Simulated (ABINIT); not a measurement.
BIr:

```xyz
2
Lattice="2.7359 0.0000 0.0000 0.0000 2.7359 0.0000 0.0000 0.0000 2.7359" Properties=species:S:1:pos:R:3 pbc="T T T"
B     1.3680    1.3680    1.3680
Ir    0.0000    0.0000    0.0000
```

The cell was built by a generator and needn't be a form met in nature.

```yaml
Program: ABINIT 10.8.3 (patched build)
Task: single point
Functional: PBE
Potentials_or_basis: JTH PAW PBE v2.0
Cutoff: 435 eV
k_mesh: 10 × 10 × 10
Occupations: fermi-dirac, width 0.05 eV
Spin: no spin polarisation
```

On this cell: pressure 0.0 GPa; largest force zero by symmetry; band gap on the k mesh none (metal or under the smearing width).

The same run follows on a disturbed copy (atoms moved at random, drawn with an rms of 0.05 Å):

```
CELL_PARAMETERS angstrom
2.73593 0.00000 0.00000
0.00000 2.73593 0.00000
0.00000 0.00000 2.73593
ATOMIC_POSITIONS crystal
B 0.50365 0.51028 0.49086
Ir 0.99106 0.01194 0.98234
```

Q: What changes?

A: The energy (extrapolated to zero smearing) moves by -1.1 meV/atom; pressure 0.1 GPa; largest force 0.097 eV/Å; band gap on the k mesh none (metal or under the smearing width).

Forces in eV/Å, atoms in the order of the input:
```
B    0.079 -0.010  0.055
Ir  -0.079  0.010 -0.055
```

Stress tensor (GPa, compression positive):
```
 0.10 -0.06  0.24
-0.06  0.06 -0.03
 0.24 -0.03  0.04
```

The energy falls, though the first cell shows no forces: that form is unstable against this distortion, unless noise or another electronic state is at work.

Timing: of two timed runs behind this (PBE single point; inputs of 2 atoms), the shorter took 10 s of wall time and the longer 70 s, on one thread of Arm Neoverse V1. Launch command: `abinit run.abi > log 2>&1`. The hosts were shared, so the times are rough.
